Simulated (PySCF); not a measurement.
# Pb⁻ (quartet) with other numerical set-ups, part 3 of 3

PySCF 2.14.0; each run moves one setting of the base script, with the edits that it forces. The steps go on from the part before.

### Step 5. Density fitting weigend

Run 3 changes density fitting: none → weigend.

input.py reads:

```python
from pyscf import gto, dft

mol = gto.M(
    atom='Pb 0 0 0',
    basis='jorge-dzp-dkh',
    charge=-1,
    spin=3,
    verbose=4,
)
mf = dft.UKS(mol, xc='o3lyp')
mf = mf.sfx2c1e()
mf = mf.density_fit(auxbasis='weigend')
mf.kernel()
mf.analyze()
print('orbital energies (hartree):', [e[max(0, n-3):n+3].round(4) for e, n in zip(mf.mo_energy, mol.nelec)])
```

Started as:

```
$ OMP_NUM_THREADS=1 python input.py
```

What it wrote:

```text
[... 13 set-up lines left out, the same as in an earlier log ...]
number of shells = 21
number of NR pGTOs = 147
number of NR cGTOs = 63
basis = jorge-dzp-dkh
[... 2 set-up lines left out, the same as in an earlier log ...]
******** <class 'pyscf.df.df_jk.DFsfX2C1eUKS'> ********
method = DFsfX2C1eUKS
[... 10 set-up lines left out, the same as in an earlier log ...]
direct_scf = False
[... 21 set-up lines left out, the same as in an earlier log ...]
******** <class 'pyscf.df.df.DF'> ********
auxbasis = weigend
init E= -21819.5655529412
[... the frontier-level lines of each cycle are left out ...]

cycle= 1 E= -21867.6562131256  delta_E= -48.1  |g|= 0.844  |ddm|= 4.11
cycle= 2 E= -21867.696322427  delta_E= -0.0401  |g|= 0.107  |ddm|= 1.06
cycle= 3 E= -21867.6985727745  delta_E= -0.00225  |g|= 0.0688  |ddm|= 0.31
cycle= 4 E= -21867.6990003152  delta_E= -0.000428  |g|= 0.00416  |ddm|= 0.0299
cycle= 5 E= -21867.6990100745  delta_E= -9.76e-06  |g|= 0.0018  |ddm|= 0.0249
cycle= 6 E= -21867.6990109807  delta_E= -9.06e-07  |g|= 2.53e-05  |ddm|= 0.00441
cycle= 7 E= -21867.6990109811  delta_E= -4.15e-10  |g|= 1.22e-06  |ddm|= 0.000151
Extra cycle  E= -21867.6990109811  delta_E= -7.28e-12  |g|= 2.63e-07  |ddm|= 3.81e-06
converged SCF energy = -21867.6990109811  <S^2> = 3.7506653  2S+1 = 4.0003326
**** SCF Summaries ****
Total Energy =                      -21867.699010981101310
Nuclear Repulsion Energy =               0.000000000000000
One-electron Energy =               -28577.895705897342850
Two-electron Energy =                 6710.196694916243359
Two-electron Coulomb Energy =         7089.268758240987154
DFT Exchange-Correlation Energy =     -379.072063324743851
**** MO energy ****
                             alpha | beta                alpha | beta
MO #1   energy= -3485.83617577327  | -3485.83558465181  occ= 1 | 1
MO #2   energy= -690.92017696424   | -690.91992648185   occ= 1 | 1
MO #3   energy= -622.047620078866  | -622.04716607401   occ= 1 | 1
MO #4   energy= -622.047620078858  | -622.047166074001  occ= 1 | 1
MO #5   energy= -622.047620078856  | -622.047166074     occ= 1 | 1
MO #6   energy= -159.696758835606  | -159.696361263159  occ= 1 | 1
MO #7   energy= -143.047736363799  | -143.047290801819  occ= 1 | 1
MO #8   energy= -143.047736363753  | -143.047290801773  occ= 1 | 1
MO #9   energy= -143.047736363721  | -143.047290801741  occ= 1 | 1
MO #10  energy= -119.123971336873  | -119.123572210531  occ= 1 | 1
MO #11  energy= -119.123971336869  | -119.123572210528  occ= 1 | 1
MO #12  energy= -119.123971336865  | -119.123572210524  occ= 1 | 1
MO #13  energy= -119.123971336863  | -119.123572210524  occ= 1 | 1
MO #14  energy= -119.12397133686   | -119.123572210519  occ= 1 | 1
MO #15  energy= -32.1794885771947  | -32.1790427809665  occ= 1 | 1
MO #16  energy= -26.8665336772932  | -26.8659054304361  occ= 1 | 1
MO #17  energy= -26.8665336772524  | -26.8659054303947  occ= 1 | 1
MO #18  energy= -26.8665336772388  | -26.8659054303815  occ= 1 | 1
MO #19  energy= -15.1979804496358  | -15.1974572283872  occ= 1 | 1
MO #20  energy= -15.1979804496337  | -15.1974572283855  occ= 1 | 1
MO #21  energy= -15.1979804496275  | -15.1974572283789  occ= 1 | 1
MO #22  energy= -15.1979804496188  | -15.1974572283702  occ= 1 | 1
MO #23  energy= -15.1979804496167  | -15.1974572283685  occ= 1 | 1
MO #24  energy= -5.24736357448915  | -5.24532432502386  occ= 1 | 1
MO #25  energy= -3.45653931599204  | -3.4555460779305   occ= 1 | 1
MO #26  energy= -3.45653931598626  | -3.45554607792435  occ= 1 | 1
MO #27  energy= -3.45653931597531  | -3.4555460779136   occ= 1 | 1
MO #28  energy= -3.08899912409857  | -3.0882448089887   occ= 1 | 1
MO #29  energy= -3.08899912408416  | -3.08824480897766  occ= 1 | 1
MO #30  energy= -3.08899912408154  | -3.08824480897462  occ= 1 | 1
MO #31  energy= -3.08899912406596  | -3.08824480895989  occ= 1 | 1
MO #32  energy= -3.08899912405865  | -3.08824480895064  occ= 1 | 1
MO #33  energy= -3.08899912402298  | -3.0882448089168   occ= 1 | 1
MO #34  energy= -3.0889991240159   | -3.08824480890771  occ= 1 | 1
MO #35  energy= -0.406750960310097 | -0.398225984509461 occ= 1 | 1
MO #36  energy= -0.406750960293067 | -0.398225984496489 occ= 1 | 1
MO #37  energy= -0.406750960290361 | -0.398225984491958 occ= 1 | 1
MO #38  energy= -0.406750960271806 | -0.398225984476053 occ= 1 | 1
MO #39  energy= -0.406750960222824 | -0.398225984422458 occ= 1 | 1
MO #40  energy= -0.234547469904227 | -0.169574050959957 occ= 1 | 1
MO #41  energy= 0.0671943456043207 | 0.144162043738251  occ= 1 | 0
MO #42  energy= 0.0671943456183454 | 0.144162043753881  occ= 1 | 0
MO #43  energy= 0.0671943456253741 | 0.144162043762642  occ= 1 | 0
MO #44  energy= 0.314639843474777  | 0.326337356759808  occ= 0 | 0
MO #45  energy= 0.379737836668228  | 0.400162683660499  occ= 0 | 0
MO #46  energy= 0.379737836682952  | 0.400162683676448  occ= 0 | 0
MO #47  energy= 0.379737836696153  | 0.400162683686622  occ= 0 | 0
MO #48  energy= 2.16226270145082   | 2.16558169841273   occ= 0 | 0
MO #49  energy= 2.16226270148174   | 2.16558169844425   occ= 0 | 0
MO #50  energy= 2.16226270149475   | 2.16558169845839   occ= 0 | 0
MO #51  energy= 2.16226270150874   | 2.16558169847172   occ= 0 | 0
MO #52  energy= 2.16226270151296   | 2.16558169847584   occ= 0 | 0
MO #53  energy= 2.1622627015204    | 2.16558169848273   occ= 0 | 0
MO #54  energy= 2.16226270153728   | 2.16558169850004   occ= 0 | 0
MO #55  energy= 2.32389192176231   | 2.35203190157608   occ= 0 | 0
MO #56  energy= 2.32389192181251   | 2.3520319016247    occ= 0 | 0
MO #57  energy= 2.32389192182143   | 2.35203190163298   occ= 0 | 0
MO #58  energy= 2.32389192182694   | 2.35203190164301   occ= 0 | 0
MO #59  energy= 2.32389192186352   | 2.35203190167808   occ= 0 | 0
MO #60  energy= 61.8802556949724   | 61.881489970991    occ= 0 | 0
MO #61  energy= 61.8802556949777   | 61.8814899709978   occ= 0 | 0
MO #62  energy= 61.8802556949983   | 61.8814899710188   occ= 0 | 0
MO #63  energy= 2790.37013332484   | 2790.37074181512   occ= 0 | 0

To work with the spin densities directly, `use mulliken_meta_spin()` only printing them here.

 ** Mulliken spin pop alpha/beta on meta-lowdin orthogonal AOs **
 ** Mulliken Spin Density (per AO)  **
spin_pop of  0 Pb 1s        0.00000
spin_pop of  0 Pb 2s       -0.00000
spin_pop of  0 Pb 3s       -0.00000
spin_pop of  0 Pb 4s       -0.00000
spin_pop of  0 Pb 5s       -0.00002
spin_pop of  0 Pb 6s        0.00250
spin_pop of  0 Pb 7s       -0.00129
spin_pop of  0 Pb 8s       -0.00118
spin_pop of  0 Pb 2px       0.00000
spin_pop of  0 Pb 2py       0.00000
spin_pop of  0 Pb 2pz       0.00000
spin_pop of  0 Pb 3px       0.00008
spin_pop of  0 Pb 3py       0.00008
spin_pop of  0 Pb 3pz       0.00008
spin_pop of  0 Pb 4px       0.00005
spin_pop of  0 Pb 4py       0.00005
spin_pop of  0 Pb 4pz       0.00005
spin_pop of  0 Pb 5px       0.00155
spin_pop of  0 Pb 5py       0.00155
spin_pop of  0 Pb 5pz       0.00155
spin_pop of  0 Pb 6px       0.99832
spin_pop of  0 Pb 6py       0.99832
spin_pop of  0 Pb 6pz       0.99832
spin_pop of  0 Pb 7px      -0.00002
spin_pop of  0 Pb 7py      -0.00002
spin_pop of  0 Pb 7pz      -0.00002
spin_pop of  0 Pb 8px       0.00002
spin_pop of  0 Pb 8py       0.00002
spin_pop of  0 Pb 8pz       0.00002
spin_pop of  0 Pb 3dxy     -0.00001
spin_pop of  0 Pb 3dyz     -0.00001
spin_pop of  0 Pb 3dz^2    -0.00001
spin_pop of  0 Pb 3dxz     -0.00001
spin_pop of  0 Pb 3dx2-y2   -0.00001
spin_pop of  0 Pb 4dxy     -0.00000
spin_pop of  0 Pb 4dyz     -0.00000
spin_pop of  0 Pb 4dz^2    -0.00000
spin_pop of  0 Pb 4dxz     -0.00000
spin_pop of  0 Pb 4dx2-y2   -0.00000
spin_pop of  0 Pb 5dxy     -0.00061
spin_pop of  0 Pb 5dyz     -0.00061
spin_pop of  0 Pb 5dz^2    -0.00061
spin_pop of  0 Pb 5dxz     -0.00061
spin_pop of  0 Pb 5dx2-y2   -0.00061
spin_pop of  0 Pb 6dxy      0.00062
spin_pop of  0 Pb 6dyz      0.00062
spin_pop of  0 Pb 6dz^2     0.00062
spin_pop of  0 Pb 6dxz      0.00062
spin_pop of  0 Pb 6dx2-y2    0.00062
spin_pop of  0 Pb 4f-3     -0.00001
spin_pop of  0 Pb 4f-2     -0.00001
spin_pop of  0 Pb 4f-1     -0.00001
spin_pop of  0 Pb 4f+0     -0.00001
spin_pop of  0 Pb 4f+1     -0.00001
spin_pop of  0 Pb 4f+2     -0.00001
spin_pop of  0 Pb 4f+3     -0.00001
spin_pop of  0 Pb 5f-3      0.00001
spin_pop of  0 Pb 5f-2      0.00001
spin_pop of  0 Pb 5f-1      0.00001
spin_pop of  0 Pb 5f+0      0.00001
spin_pop of  0 Pb 5f+1      0.00001
spin_pop of  0 Pb 5f+2      0.00001
spin_pop of  0 Pb 5f+3      0.00001
 ** Mulliken Spin Density (per atom)  **
spin density of  0 Pb =      3.00000
 ** Mulliken pop alpha/beta on meta-lowdin orthogonal AOs **
 ** Mulliken pop       alpha | beta **
pop of  0 Pb 1s        0.99998 | 0.99998
pop of  0 Pb 2s        0.99993 | 0.99993
pop of  0 Pb 3s        0.99993 | 0.99994
pop of  0 Pb 4s        0.99987 | 0.99987
pop of  0 Pb 5s        0.99961 | 0.99964
pop of  0 Pb 6s        0.99785 | 0.99535
pop of  0 Pb 7s        0.00129 | 0.00257
pop of  0 Pb 8s        0.00154 | 0.00272
pop of  0 Pb 2px       0.99898 | 0.99898
pop of  0 Pb 2py       0.99898 | 0.99898
pop of  0 Pb 2pz       0.99898 | 0.99898
pop of  0 Pb 3px       0.98099 | 0.98090
pop of  0 Pb 3py       0.98099 | 0.98090
pop of  0 Pb 3pz       0.98099 | 0.98090
pop of  0 Pb 4px       0.98821 | 0.98816
pop of  0 Pb 4py       0.98821 | 0.98816
pop of  0 Pb 4pz       0.98821 | 0.98816
pop of  0 Pb 5px       0.99541 | 0.99386
pop of  0 Pb 5py       0.99541 | 0.99386
pop of  0 Pb 5pz       0.99541 | 0.99386
pop of  0 Pb 6px       0.99991 | 0.00160
pop of  0 Pb 6py       0.99991 | 0.00160
pop of  0 Pb 6pz       0.99991 | 0.00160
pop of  0 Pb 7px       0.00796 | 0.00799
pop of  0 Pb 7py       0.00796 | 0.00799
pop of  0 Pb 7pz       0.00796 | 0.00799
pop of  0 Pb 8px       0.02854 | 0.02852
pop of  0 Pb 8py       0.02854 | 0.02852
pop of  0 Pb 8pz       0.02854 | 0.02852
pop of  0 Pb 3dxy      0.99895 | 0.99896
pop of  0 Pb 3dyz      0.99895 | 0.99896
pop of  0 Pb 3dz^2     0.99895 | 0.99896
pop of  0 Pb 3dxz      0.99895 | 0.99896
pop of  0 Pb 3dx2-y2    0.99895 | 0.99896
pop of  0 Pb 4dxy      0.99973 | 0.99974
pop of  0 Pb 4dyz      0.99973 | 0.99974
pop of  0 Pb 4dz^2     0.99973 | 0.99974
pop of  0 Pb 4dxz      0.99973 | 0.99974
pop of  0 Pb 4dx2-y2    0.99973 | 0.99974
pop of  0 Pb 5dxy      0.99719 | 0.99780
pop of  0 Pb 5dyz      0.99719 | 0.99780
pop of  0 Pb 5dz^2     0.99719 | 0.99780
pop of  0 Pb 5dxz      0.99719 | 0.99780
pop of  0 Pb 5dx2-y2    0.99719 | 0.99780
pop of  0 Pb 6dxy      0.00413 | 0.00350
pop of  0 Pb 6dyz      0.00413 | 0.00350
pop of  0 Pb 6dz^2     0.00413 | 0.00350
pop of  0 Pb 6dxz      0.00413 | 0.00350
pop of  0 Pb 6dx2-y2    0.00413 | 0.00350
pop of  0 Pb 4f-3      0.99053 | 0.99054
pop of  0 Pb 4f-2      0.99053 | 0.99054
pop of  0 Pb 4f-1      0.99053 | 0.99054
pop of  0 Pb 4f+0      0.99053 | 0.99054
pop of  0 Pb 4f+1      0.99053 | 0.99054
pop of  0 Pb 4f+2      0.99053 | 0.99054
pop of  0 Pb 4f+3      0.99053 | 0.99054
pop of  0 Pb 5f-3      0.00947 | 0.00946
pop of  0 Pb 5f-2      0.00947 | 0.00946
pop of  0 Pb 5f-1      0.00947 | 0.00946
pop of  0 Pb 5f+0      0.00947 | 0.00946
pop of  0 Pb 5f+1      0.00947 | 0.00946
pop of  0 Pb 5f+2      0.00947 | 0.00946
pop of  0 Pb 5f+3      0.00947 | 0.00946
In total            43.00000 | 40.00000
 ** Mulliken atomic charges   ( Nelec_alpha | Nelec_beta ) **
charge of  0Pb =     -1.00000  (    43.00000     40.00000 )
Dipole moment(X, Y, Z, Debye): -0.00000, -0.00000, -0.00000
orbital energies (hartree): [array([0.0672, 0.0672, 0.0672, 0.3146, 0.3797, 0.3797]), array([-0.3982, -0.3982, -0.1696,  0.1442,  0.1442,  0.1442])]
```

Wall time 2.4 s (1 thread of Intel Xeon Platinum 8488C, shared host).

The density fitting (weigend) was meant as a poor choice, so the numbers below may not describe Pb⁻ (quartet) as the base run means it. Result: E(SCF) = -21867.699011 Eh, 7 cycles, ⟨S²⟩ = 3.751.

The weigend set is made for the Coulomb term alone, and here it fits exchange too. Fitting should move the energy by under a millihartree an atom: this set doesn't cover the cores, and the row isn't comparable.

### Step 6. Sbkjc (core potential on, X2C off)

Run 4 changes basis set: jorge-dzp-dkh → sbkjc; core potential: off → on; spin-free X2C: on → off. The core potential changes with it: totals don't compare.

input.py reads:

```python
from pyscf import gto, dft

mol = gto.M(
    atom='Pb 0 0 0',
    basis='sbkjc',
    ecp={'Pb': 'sbkjc'},
    charge=-1,
    spin=3,
    verbose=4,
)
mf = dft.UKS(mol, xc='o3lyp')
mf.kernel()
mf.mulliken_pop()
mf.dip_moment()
print('orbital energies (hartree):', [e[max(0, n-3):n+3].round(4) for e, n in zip(mf.mo_energy, mol.nelec)])
```

Started as:

```
$ OMP_NUM_THREADS=1 python input.py
```

What it wrote:

```text
[... 4 set-up lines left out, the same as in an earlier log ...]
[INPUT] num. electrons = 5
[... 9 set-up lines left out, the same as in an earlier log ...]
number of NR pGTOs = 20
number of NR cGTOs = 8
basis = sbkjc
ecp = {'Pb': 'sbkjc'}
[... 1 set-up line left out, the same as in an earlier log ...]
******** <class 'pyscf.dft.uks.UKS'> ********
method = UKS
[... 12 set-up lines left out, the same as in an earlier log ...]
number electrons alpha = 4  beta = 1
[... 16 set-up lines left out, the same as in an earlier log ...]
init E= -3.39185212368711
[... the frontier-level lines of each cycle are left out ...]

cycle= 1 E= -3.4873672059309  delta_E= -0.0955  |g|= 0.0428  |ddm|= 0.945
cycle= 2 E= -3.49143864713072  delta_E= -0.00407  |g|= 0.0187  |ddm|= 0.365
cycle= 3 E= -3.49223945602741  delta_E= -0.000801  |g|= 0.000399  |ddm|= 0.0992
cycle= 4 E= -3.49223983112933  delta_E= -3.75e-07  |g|= 2.49e-05  |ddm|= 0.00238
cycle= 5 E= -3.4922398326233  delta_E= -1.49e-09  |g|= 5e-08  |ddm|= 0.00014
cycle= 6 E= -3.49223983262331  delta_E= -6.22e-15  |g|= 2.6e-08  |ddm|= 1.65e-07
Extra cycle  E= -3.49223983262331  delta_E= -1.78e-15  |g|= 1.19e-08  |ddm|= 2.42e-07
converged SCF energy = -3.49223983262331  <S^2> = 3.750025  2S+1 = 4.0000125
 ** Mulliken pop       alpha | beta **
pop of  0 Pb 6s        0.94310 | 0.94962
pop of  0 Pb 7s        0.05690 | 0.05038
pop of  0 Pb 6px       0.63071 | 0.00000
pop of  0 Pb 6py       0.63071 | 0.00000
pop of  0 Pb 6pz       0.63071 | 0.00000
pop of  0 Pb 7px       0.36929 | 0.00000
pop of  0 Pb 7py       0.36929 | 0.00000
pop of  0 Pb 7pz       0.36929 | 0.00000
In total             4.00000 | 1.00000
 ** Mulliken atomic charges   ( Nelec_alpha | Nelec_beta ) **
charge of  0Pb =     -1.00000  (     4.00000      1.00000 )

WARN: System has nonzero charge -1; the dipole moment is origin-dependent.
Location of origin: [0. 0. 0.]

Dipole moment(X, Y, Z, Debye):  0.00000,  0.00000,  0.00000
orbital energies (hartree): [array([0.0416, 0.0416, 0.0416, 0.2494, 0.2494, 0.2494]), array([-0.1938,  0.1075,  0.1075,  0.1075])]
```

It took 0.89 s on 1 thread of Intel Xeon Platinum 8488C, shared host.

This run: E(SCF) = -3.492240 Eh, 6 cycles, ⟨S²⟩ = 3.750.

### Step 7. Comparison

The summary covers parts 1 to 3.

```csv
run,E(SCF) (hartree),from base (eV),cycles,"gap, α spin (eV)",functions
base,-20881.807290,0,8,6.75,63
x2c-tzvpall,-20895.573785,-374.6054,7,8.32,83
sapporo-dkh3-dzp-2012,-20893.407626,-315.6612,8,5.95,73
density fitting weigend (poor choice),-21867.699011,not comparable,7,6.73,63
"sbkjc (core potential on, X2C off)",-3.492240,not comparable,6,5.65,8
```

Wall time on 1 thread of Intel Xeon Platinum 8488C, shared host, start-up included: base 3 s; x2c-tzvpall 12 s; sapporo-dkh3-dzp-2012 6.6 s; density fitting weigend (poor choice) 2.4 s; sbkjc (core potential on, X2C off) 0.89 s.

The highest filled level of this anion is positive: the basis lacks diffuse functions or the electron is not bound, so these numbers hang on the basis. Of the runs whose energies can be compared, “x2c-tzvpall” moves the SCF energy most (-374.605 eV). x2c-tzvpall (83 functions) gives an energy 374.61 eV lower than jorge-dzp-dkh (63). sapporo-dkh3-dzp-2012 (73 functions) gives an energy 315.66 eV lower than jorge-dzp-dkh (63). The dearest run is “x2c-tzvpall”, at 12 s against 3 s. Rows marked «poor choice» come from settings spoiled on purpose.
